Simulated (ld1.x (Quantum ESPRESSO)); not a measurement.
**A TM potential for nickel, from input to tests**

Aim: build the potential from the settings below, then test how well it stands in for the atom: other configurations, scattering, ghost states and the plane-wave cutoff that it needs.

Method: ld1.x (Quantum ESPRESSO) 7.5, PBEsol, scalar-relativistic.

## Step 1: The design

Typed settings, in words:

```
element                 : nickel (Ni, Z = 28)
type                    : norm-conserving Troullier–Martins (Kleinman–Bylander form)
frozen core             : [Ne]
valence charge          : 18
reference configuration : 3s2 3p6 3d8 4s0 4p0 (charge +2)
partial waves           : 3s (bound): rc 0.85 bohr; 3p (bound): rc 0.85 bohr; 4f channel at 0.2 Ry: rc 0.70 bohr; 3d (bound): rc 0.80 bohr
local potential         : the d channel
core correction         : a·sin(br)/r model core inside 0.45 bohr
```

An earlier all-electron run gives the scale for the radii.

All-electron outer shells of the reference configuration (PBEsol, scalar-relativistic, ld1.x):

```
shell  level (eV)  outermost node (bohr)  outermost maximum (bohr)
   2p     -863.50                      –                      0.16
   3s     -130.42                   0.30                      0.64
   3p      -90.92                   0.27                      0.65
   3d      -28.34                      –                      0.63
   4s      -21.45                   0.91                      2.02
   4p      -14.80                   0.99                      2.41
   4f       -3.66                      –                      6.81
```

## Step 2: The generation run

Ni.in reads:

```
 &input
   title='Ni', zed=28., rel=1, dft='PBESOL', iswitch=3,
   config='[Ar] 3d8 4s0 4p0 4f-2',
   nld=4, rlderiv=0.95, eminld=-12.0, emaxld=5.0, deld=0.04
 /
 &inputp
   pseudotype=2, tm=.true., lloc=2,
   nlcc=.true., rcore=0.45,
   file_pseudopw='Ni.UPF', file_wfcaegen='ae.wfc', file_wfcncgen='nc.wfc', file_beta='beta', file_chi='chi'
 /
4
3S  1  0   2.00   0.00  0.85  0.85  0.0
3P  2  1   6.00   0.00  0.85  0.85  0.0
4F  4  3  -2.00   0.20  0.70  0.70  0.0
3D  3  2   8.00   0.00  0.80  0.80  0.0
 &test
   configts(1)='3s2 3p6 3d8 4s0 4p0'
 /
```

The run is started by

```
ld1.x < Ni.in > Ni.out
```

Output in Ni.out (without the banner and most projector matrices):

```text
     Program LD1 v.7.5
     --------------------------- All-electron run ----------------------------

     Ni
     scalar relativistic calculation

     atomic number is 28.00
     dft =PBESOL   lsd =0 sic =0 latt =0  beta=0.20 tr2=1.0E-14
     Exchange-correlation= PBESOL
                           (   1   4  10   8   0   0   0)
     mesh =1195 r(mesh) =  98.77016 a.u. xmin = -7.00 dx = 0.01250
     1 Ry =  13.60569312 eV, c = 137.03599908

     n l     nl                  e(Ry)          e(Ha)          e(eV)
     1 0     1S 1( 2.00)      -604.4636      -302.2318     -8224.1465
     2 0     2S 1( 2.00)       -73.5099       -36.7550     -1000.1531
     2 1     2P 1( 6.00)       -63.4664       -31.7332      -863.5040
     3 0     3S 1( 2.00)        -9.5855        -4.7927      -130.4168
     3 1     3P 1( 6.00)        -6.6824        -3.3412       -90.9185
     3 2     3D 1( 8.00)        -2.0829        -1.0415       -28.3394
     4 0     4S 1( 0.00)        -1.5764        -0.7882       -21.4481
     4 1     4P 1( 0.00)        -1.0877        -0.5439       -14.7993

     final scf error:  5.0E-15 reached in  40 iterations

     Etot =   -3036.518386 Ry,   -1518.259193 Ha,  -41313.937317 eV

     Ekin =    3078.423606 Ry,    1539.211803 Ha,   41884.086886 eV
     Encl =   -7253.939777 Ry,   -3626.969889 Ha,  -98694.878542 eV
     Eh   =    1261.996736 Ry,     630.998368 Ha,   17170.340310 eV
     Exc  =    -122.998950 Ry,     -61.499475 Ha,   -1673.485972 eV

     normalization and overlap integrals

     s(1S/1S) =  1.000000  <r> =   0.0541  <r2> =    0.0039  r(max) =   0.0353
     s(2S/2S) =  1.000000  <r> =   0.2451  <r2> =    0.0709  r(max) =   0.2055
     s(2P/2P) =  1.000000  <r> =   0.2154  <r2> =    0.0570  r(max) =   0.1641
     s(3S/3S) =  1.000000  <r> =   0.7414  <r2> =    0.6352  r(max) =   0.6410
     s(3P/3P) =  1.000000  <r> =   0.7796  <r2> =    0.7176  r(max) =   0.6491
     s(3D/3D) =  1.000000  <r> =   0.9678  <r2> =    1.2236  r(max) =   0.6331
     s(4S/4S) =  1.000000  <r> =   2.3442  <r2> =    6.2499  r(max) =   2.0244
     s(4P/4P) =  1.000000  <r> =   2.8358  <r2> =    9.1877  r(max) =   2.4116

     ------------------------ End of All-electron run ------------------------

     --------------------- Generating NC pseudopotential ---------------------

      Generating local pot.: lloc=2, matching radius rcloc =   0.8000

      Computing core charge for nlcc:

       r > 0.45 : true rho core
       r < 0.45 : rho core = a sin(br)/r    a=  18.67  b=   6.06

      Integrated core pseudo-charge :   1.73

      Wfc   3S  rcut= 0.855  Using Troullier-Martins method

      Wfc   3P  rcut= 0.855  Using Troullier-Martins method

      Wfc   4F  rcut= 0.700  Using Troullier-Martins method

     ------------------- End of pseudopotential generation -------------------

     [... the all-electron block is printed once more ...]


     Computing logarithmic derivative in   0.95034

       Warning: n=2, l=0 expected 1 nodes, found 2
       Setting wfc to zero for this iteration
       (This warning will only be printed once per wavefunction)

     Computing logarithmic derivative in   0.95034
     Computing the partial wave expansion
     R is outside the sphere for l=    0 j= 0.00
     R is outside the sphere for l=    1 j= 0.00
       no projector for channel:   2
     R is outside the sphere for l=    3 j= 0.00

     ---------------------- Testing the pseudopotential ----------------------

     Ni
     scalar relativistic calculation

     atomic number is 28.00   valence charge is 18.00
     dft =PBESOL   lsd =0 sic =0 latt =0  beta=0.20 tr2=1.0E-14
     mesh =1195 r(mesh) =  98.77016 xmin = -7.00 dx = 0.01250

     n l     nl             e AE (Ry)        e PS (Ry)    De AE-PS (Ry)
     1 0     3S   1( 2.00)       -9.58546       -9.58560        0.00014
     2 1     3P   1( 6.00)       -6.68239       -6.68252        0.00014
     3 2     3D   1( 8.00)       -2.08291       -2.08284       -0.00007
     2 0     4S   1( 0.00)       -1.57641       -1.57641        0.00000
     3 1     4P   1( 0.00)       -1.08772       -1.08908        0.00136

     eps = 9.3E-15  iter = 17

     Etot =   -3036.518386 Ry,   -1518.259193 Ha,  -41313.937317 eV
     Etotps =  -342.045990 Ry,    -171.022995 Ha,   -4653.772778 eV

     Ekin =     203.154931 Ry,     101.577465 Ha,    2764.063644 eV
     Encl =    -829.295356 Ry,    -414.647678 Ha,  -11283.138128 eV
     Ehrt =     270.853183 Ry,     135.426591 Ha,    3685.145286 eV
     Ecxc =     -38.452157 Ry,     -19.226079 Ha,    -523.168252 eV
     (Ecc =      -4.367784 Ry,      -2.183892 Ha,     -59.426734 eV)
     Epseu=      51.693410 Ry,      25.846705 Ha,     703.324672 eV

     ---------------------- End of pseudopotential test ----------------------
```

It took 4.3 s on 1 thread of Intel Xeon Platinum 8488C, shared host. (Generation and the later configuration tests together.)

Partial waves on a coarse radial grid (AE all-electron, PS pseudo):

```
r (bohr)    3s AE   3s PS
   0.042   0.3232  0.0691
   0.085  -0.1828  0.1415
   0.128  -0.5789  0.2169
   0.170  -0.6922  0.2952
   0.212  -0.5824  0.3794
   0.255  -0.3300  0.4729
   0.298  -0.0167  0.5744
   0.340   0.2936  0.6808
   0.382   0.5757  0.7925
   0.425   0.8183  0.9084
   0.467   1.0040  1.0175
   0.510   1.1421  1.1176
   0.552   1.2310  1.1969
   0.595   1.2810  1.2527
   0.638   1.2968  1.2794
   0.680   1.2863  1.2781
   0.722   1.2559  1.2531
   0.765   1.2095  1.2091
   0.807   1.1538  1.1538
   0.850   1.0898  1.0898
   0.892   1.0234  1.0234
   0.935   0.9536  0.9536
   0.977   0.8854  0.8854
   1.020   0.8170  0.8170
   1.062   0.7524  0.7524
   1.105   0.6892  0.6892
```

(Continued in part 2 of 2.)
